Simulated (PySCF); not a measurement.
# doublet GeO+: levels of theory compared

We compute a comparison of 4 runs (UB2PLYP/cc-pVTZ, UB3LYP/cc-pVTZ, UBHLYP/cc-pVTZ, UCAM-B3LYP/cc-pVTZ) of doublet GeO+. The job is set up through a Python script.

Program for the calculation: PySCF 2.14.0.

9 further runs of the same task are left out: 3 that didn't finish, 6 set aside as unsound or not needed.

## 1. The system as given

GeO+ has 2 atoms, charge +1, and is taken as a doublet. SMILES of the parent species: `[O]=[Ge]`. The coordinates come from a PBE0-D4/def2-TZVP relaxation. That shape belongs to the parent species and isn't relaxed for this state.

Bond lengths: O1–Ge2 1.623 Å.

## 2. A single-point energy at UB2PLYP/cc-pVTZ (run 1)

Contents of job.py:

```python
from pyscf import gto, dft, mp

mol = gto.Mole()
mol.atom = [
    ('O', (-0.000000, -0.000000, -0.023040)),
    ('Ge', (0.000000, 0.000000, 1.599530)),
]
mol.spin = 1
mol.max_memory = 1860
mol.basis = 'cc-pvtz'
mol.verbose = 3
mol.charge = 1
mol.build()

mf = dft.UKS(mol)
mf.xc = '0.53*HF + 0.47*B88, 0.73*LYP'
mf.grids.level = 5
mf.conv_tol = 1e-10
mf.kernel()
if not mf.converged:
    mf = mf.newton().run(mf.mo_coeff, mf.mo_occ)

pt = mp.MP2(mf, frozen=10).run()
etot = mf.e_tot + 0.27 * pt.e_corr
print('PT2 part  %.8f' % (0.27 * pt.e_corr))
print('E = %.10f Eh' % etot)
```

The run is started by

```console
$ OMP_NUM_THREADS=1 python job.py
```

Standard output:

```text
WARN: HOMO -0.328391462143262 >= LUMO -0.328391462143257

converged SCF energy = -2151.34469433365  <S^2> = 0.77293809  2S+1 = 2.022808
E(UMP2) = -2151.7890318963  E_corr = -0.444337562649375
E(SCS-UMP2) = -2151.7692221205  E_corr = -0.424527786854889
PT2 part  -0.11997114
E = -2151.4646654756 Eh
```

Run time: 13 s. Hardware: 1 thread of Arm Neoverse V1, shared host; peak memory 0.35 GiB.

## 3. A single-point energy at UB3LYP/cc-pVTZ (run 2)

Contents of run.py:

```python
from pyscf import gto, dft

molecule = gto.M(
    atom='''
O      0.000000     0.000000    -0.023040
Ge     0.000000     0.000000     1.599530
''',
    max_memory=1860,
    basis='cc-pvtz',
    charge=1,
    verbose=4,
    spin=1,
)

ks = dft.UKS(molecule)
ks.xc = 'b3lyp'
ks.conv_tol = 1e-10
ks.grids.level = 5
ks.kernel()
if not ks.converged:
    ks = ks.newton().run(ks.mo_coeff, ks.mo_occ)

etot = ks.e_tot
print(f'total energy: {etot:.8f} hartree')
```

The run is started by

```console
$ OMP_NUM_THREADS=1 python run.py
```

Standard output:

```text
PySCF version 2.14.0

[... 51 lines left out ...]
WARN: HOMO -0.321209770410164 >= LUMO -0.32120977041016
[... 54 lines left out ...]
converged SCF energy = -2151.93979038806  <S^2> = 0.75958452  2S+1 = 2.0095617
total energy: -2151.93979039 hartree
```

Run time: 12 s. Hardware: 1 thread of Arm Neoverse V1, shared host; peak memory 0.35 GiB.

Run 3 isn't shown in full; the table further down has it.

## 4. A single-point energy at UCAM-B3LYP/cc-pVTZ (run 4)

Contents of input.xyz:

```xyz
2

O      0.000000     0.000000    -0.023040
Ge     0.000000     0.000000     1.599530
```

Contents of input.py:

```python
from pyscf import gto, dft

mol = gto.M(
    atom='input.xyz',
    charge=1,
    verbose=4,
    basis='cc-pvtz',
    spin=1,
    max_memory=1860,
)

ks = dft.UKS(mol, xc='cam-b3lyp')
ks.grids.level = 5
ks.conv_tol = 1e-10
ks.kernel()
if not ks.converged:
    ks = ks.newton().run(ks.mo_coeff, ks.mo_occ)

e_tot = ks.e_tot
print('E(%s) = %.9f' % ('CAM-B3LYP', e_tot))
```

The run is started by

```console
$ OMP_NUM_THREADS=1 python input.py
```

Standard output:

```text
PySCF version 2.14.0

[... 51 lines left out ...]
WARN: HOMO -0.341326436070489 >= LUMO -0.341326436070485
[... 58 lines left out ...]
converged SCF energy = -2151.9872696461  <S^2> = 0.76264856  2S+1 = 2.0126088
E(CAM-B3LYP) = -2151.987269646
```

Run time: 23 s. Hardware: 1 thread of Arm Neoverse V1, shared host; peak memory 0.35 GiB.

## 5. Overview of the runs

```csv
run,level,frozen core orbitals,energy (Eh),HOMO energy (eV),LUMO energy (eV),⟨S²⟩,wall time
1,UB2PLYP/cc-pVTZ,10,-2151.464665,-18.59,-11.40,0.773,13 s
2,UB3LYP/cc-pVTZ,–,-2151.939790,-16.91,-13.90,0.760,12 s
3,UBHLYP/cc-pVTZ,–,-2151.837734,-18.65,-11.91,0.769,13 s
4,UCAM-B3LYP/cc-pVTZ,–,-2151.987270,-18.67,-12.40,0.763,23 s
```

## 6. What came out

```
                                 quantity           value
                      run 4: total energy  -2151.98727 Eh
run 4: HOMO energy (highest over α and β)       -18.67 eV
 run 4: LUMO energy (lowest over α and β)       -12.40 eV
                              run 4: ⟨S²⟩           0.763
```

**Reading.** Totals of different functionals can't be ranked against each other. All runs together took 61 s, the longest 23 s.
